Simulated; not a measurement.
# TaTl (Pm-3m): notebook, part 2 of 2

Earlier steps stand in the parts before.

**4. Relaxation of cell and atoms, PBE, target pressure 5 GPa, at which the enthalpy is minimised**

File input.yaml:

```yaml
crystal:
  lattice:
    - [3.62212054, 0.0, 0.0]
    - [0.0, 3.62212054, 0.0]
    - [0.0, 0.0, 3.62212054]
  atoms:
    - { symbol: Ta, position: [0.0, 0.0, 0.0] }
    - { symbol: Tl, position: [0.5, 0.5, 0.5] }
hamiltonian:
  xc: pbe
  pseudopotentials: { kind: paw }
kpoints:
  mp_grid: { grid: [7, 7, 7] }
scf:
  occupations: { method: fermi_dirac, width: 0.05 }
output:
  forces: true
  stress: true
  eigenvalues: true
relax:
  f_tol: 0.01
  max_steps: 40
  cell: { stress_tol: 0.05, p_target: 5.0 }
```

The run is started by

```bash
$ dft run input.yaml --threads 2 --pin off --max-ram 5632MiB --backend cpu --events-out ev --progress --plain --runs-dir out
```

Wall time 4 s (2 threads of Arm Neoverse V1, shared host); peak memory 0.31 GiB.

The run converged. Its results:

* Free energy: -21374.6448 eV
* Relaxed volume: 19.59 Å³/atom
* Relaxed cell: a = 3.396 Å, b = 3.396 Å, c = 3.396 Å, α = 90.00°, β = 90.00°, γ = 90.00°
* Space group after relaxing (to 0.05 Å): Pm-3m (No. 221)
* Energy change on relaxing (the enthalpy is what falls): -163.8 meV/atom
* Ionic steps: 6
* Pressure after relaxing: 5.0 GPa
* Band gap on the k mesh: none (metal or under the smearing width)

Step by step:
```csv
step,energy change (eV),largest force (eV/Å),volume (Å³)
1,0.0000,0.0000,47.52
2,-0.3489,0.0000,40.90
3,-0.2948,0.0000,38.34
4,-0.3314,0.0000,39.24
5,-0.3294,0.0000,39.18
6,-0.3275,0.0000,39.18
```

Final structure:
```
CELL_PARAMETERS angstrom
3.39629 0.00000 0.00000
0.00000 3.39629 0.00000
0.00000 0.00000 3.39629
ATOMIC_POSITIONS crystal
Ta 0.00000 0.00000 0.00000
Tl 0.50000 0.50000 0.50000
```

Levels at points of the mesh, in eV from the Fermi level:
```tsv
k point	band 10	band 11	band 12	band 13	band 14	band 15	band 16	band 17
(0.00, 0.00, 0.00)	-11.11	-1.37	-1.37	2.38	2.38	2.38	3.83	3.83
```

Caveat: the volume moved by over 15 %; the plane-wave basis is chosen anew once the cell has moved, so the energies of steps on either side of that aren't comparable. The run has no spin-orbit coupling, so splittings on Ta, Tl are missing.

**5. Relaxation of cell and atoms, LDA**

input.yaml: that of step 4 with these lines changed.

```diff
@@ -9,6 +9,6 @@
 hamiltonian:
-  xc: pbe
+  xc: lda
   pseudopotentials: { kind: paw }
 kpoints:
-  mp_grid: { grid: [7, 7, 7] }
+  mp_grid: { grid: [5, 5, 5] }
 scf:
@@ -22,2 +22,2 @@
   max_steps: 40
-  cell: { stress_tol: 0.05, p_target: 5.0 }
+  cell: { stress_tol: 0.05 }
```

Potentials or basis: built-in PAW.

The run is started by

```bash
$ dft run input.yaml --threads 2 --pin off --max-ram 5632MiB --backend cpu --events-out ev --progress --plain --runs-dir out
```

The log of the run:

```text
Warning: RAYON_NUM_THREADS=2 ignored (pool sized by the plan → 2); use --threads N
Engine: dft, aarch64-unknown-linux-gnu
Pseudopotentials: kind: paw
Pseudopotential: Ta, paw, valence charge 13, recommended cutoff 420 eV (normal), Ta.paw
Pseudopotential: Tl, paw, valence charge 13, recommended cutoff 420 eV (normal), Tl.paw
Functional definition: SPW92
  exchange = slater_x
  correlation = pw_c
Crystal: 2 atoms, lattice volume = 47.521 Å³
Basis set: ecut = 420 eV, 925 PW (Γ)
Bands: 17, of which v1, the nominal top of the filled ones, is band 13 counted from 1 (12 counted from 0)
Symmetry: 48 space group operations
Space group: Pm-3m (ITA 221), of the structure as read, at distance tolerance 3.6e-5 Å
k-points: 10 of 125
Non-local potential: Ta, projectors of the file, l = 0: 3, l = 1: 2, l = 2: 2, l = 3: 1
Non-local potential: Tl, projectors of the file, l = 0: 2, l = 1: 2, l = 2: 2, l = 3: 1
PAW form: soft (Blöchl's): semilocal exchange-correlation on the pseudo side does not see the compensation charge
PAW frozen core: Ta, regenerated for the run's functional, and the local potential with it (the file was generated under x = pbe(κ = 0.804, μ = 0.2195149727645171), c = pbe(β = 0.06672455060314922))
PAW frozen core: Tl, regenerated for the run's functional, and the local potential with it (the file was generated under x = pbe(κ = 0.804, μ = 0.2195149727645171), c = pbe(β = 0.06672455060314922))
PAW one-centre angular grid: Ta, 590 points (default); XC on 64 Gauss nodes
PAW one-centre angular grid: Tl, 590 points (default); XC on 64 Gauss nodes
[... 81 lines left out ...]
  E_nonlocal   = 340.555785
  E_hartree    = 438.478474
  E_xc         = -446.638886
  E_vxc        = -348.613260  (∫ρ·V_xc dr)
  E_paw        = -18019.246494  (= ΣΔE_a)
  E_vpaw       = -396.665030  (= ΣTr[D̂ρ^β])
  E_aug_tail   = 0.000183  (compensation charges beyond the density's cutoff)
  E_ewald      = -2629.392900
  E_core_change = 0.117342  (= ΣΔE_core)
  E_smearing   = -0.014596  (= −TS)
  E_closure    = 0.000000  (closes the sum)
  Σ components = -20827.794904   (vs F -20827.794904, Δ=0.00e0)
--- Forces (eV/Å), atoms counted from 1 ---
  atom   1  Ta     0.00000000     0.00000000    -0.00000000
  atom   2  Tl     0.00000000     0.00000000     0.00000000
  max |Σ_I F_I| component: 2.73e-29 eV/Å
--- Stress (GPa, compression-positive) ---
       -0.045734      -0.000000       0.000000
       -0.000000      -0.045734       0.000000
        0.000000       0.000000      -0.045734
  P = ⅓ Tr σ = -0.0457 GPa (-0.457 kbar)
--- Band table (eV; the first three rows and the last of 10) ---
  k-point 0: bands = ["-50.8166", "-17.2432", "-17.2432", "-17.2432", "5.0581", "5.0581", "5.7157", "5.7157", "5.7157", "6.0297", "15.9555", "15.9555", "19.6894", "19.6894", "19.6894", "21.2432", "21.2432"]
  k-point 1: bands = ["-50.8146", "-17.3061", "-17.2391", "-17.2391", "5.1093", "5.2568", "5.6668", "5.6668", "5.7422", "6.7404", "15.3509", "15.8578", "18.0522", "18.0522", "19.3792", "19.5669", "23.6238"]
  k-point 2: bands = ["-50.8113", "-17.4063", "-17.2326", "-17.2326", "5.1944", "5.5511", "5.5899", "5.5899", "5.7857", "8.7855", "12.2467", "15.6937", "16.8448", "16.8448", "19.3717", "20.3613", "27.1526"]
  k-point 9: bands = ["-50.8013", "-17.3691", "-17.3691", "-17.3687", "5.2648", "5.3474", "5.3474", "6.0611", "6.0611", "11.4858", "13.8223", "13.8223", "16.6606", "19.6226", "19.6226", "19.7474", "23.3530"]
--- Relaxed structure (5 steps of the walk, 5 accepted, 1 SCFs on fresh bases) ---
  F+E_penalty+E_count = -20827.79490365 eV   max|allowed force component| = 1.157e-29 eV/Å   (the final SCF, on the basis selected at the relaxed cell)
  cell:  # Å, volume = 38.2102 Å³
    - [3.3681617081361734, -7.367685125793879e-34, -1.2037062152420222e-33]
    - [-7.367685125793879e-34, 3.3681617081361734, 6.419766481290786e-35]
    - [-1.2037062152420222e-33, 6.419766481290786e-35, 3.368161708136174]
  atoms:
    - { symbol: Ta, position: [1.373592890699807e-34, -2.2154724043337598e-36, -2.2154724043529022e-36] }
    - { symbol: Tl, position: [0.49999999999999994, 0.49999999999999994, 0.49999999999999994] }
```

Wall time 2.6 s (2 threads of Arm Neoverse V1, shared host); peak memory 0.29 GiB.

What came out:

```
Free energy                            : -20827.7949 eV
Relaxed volume                         : 19.11 Å³/atom
Relaxed cell                           : a = 3.368 Å, b = 3.368 Å, c = 3.368 Å, α = 90.00°, β = 90.00°, γ = 90.00°
Space group after relaxing (to 0.05 Å) : Pm-3m (No. 221)
Energy gained by relaxing              : 359.4 meV/atom
Ionic steps                            : 6
Pressure after relaxing                : 0.0 GPa
Band gap on the k mesh                 : none (metal or under the smearing width)
```

Step by step:
```
step  energy change (eV)  largest force (eV/Å)  volume (Å³)
   1              0.0000                0.0000        47.52
   2             -0.6390                0.0000        40.90
   3             -0.6906                0.0000        36.72
   4             -0.7199                0.0000        38.41
   5             -0.7205                0.0000        38.21
   6             -0.7189                0.0000        38.21
```

Final structure:
```
Ta Tl
1.0
     3.36816    0.00000    0.00000
     0.00000    3.36816    0.00000
     0.00000    0.00000    3.36816
Ta Tl
1 1
Cartesian
  0.0000 0.0000 0.0000
  1.6841 1.6841 1.6841
```

Caveat: the volume moved by over 15 %; the plane-wave basis is chosen anew once the cell has moved, so the energies of steps on either side of that aren't comparable; the PAW data sets come from PBE, with cores solved anew for the run's functional, which leaves a small shift of forces and pressure.

**6. Summary**

| level | cell | k mesh | target pressure (GPa) | gap on the mesh (eV) | pressure (GPa) | relaxed volume (Å³/atom) |
| --- | --- | --- | --- | --- | --- | --- |
| PBE | relaxed | 7 × 7 × 7 | - | none | 0.0 | 20.29 |
| PBE | relaxed to 2 GPa | 7 × 7 × 7 | 2 | none | 2.0 | - |
| PBE | relaxed to 5 GPa | 7 × 7 × 7 | 5 | none | 5.0 | - |
| LDA | relaxed | 5 × 5 × 5 | - | none | 0.0 | 19.11 |

Alike in all rows: task relaxation of cell and atoms; potentials or basis built-in PAW; no spin polarisation; cutoff (eV) 420; smearing fermi-dirac 0.05 eV.

Caveats: the plane-wave basis is chosen anew once the cell has moved, so the energies of steps on either side of that aren't comparable; the volume moved by over 15 % (some runs); the PAW data sets come from PBE, with cores solved anew for the run's functional, which leaves a small shift of forces and pressure (some runs).

Total energies depend on the potentials used, so only differences within one code and one set of settings carry meaning.
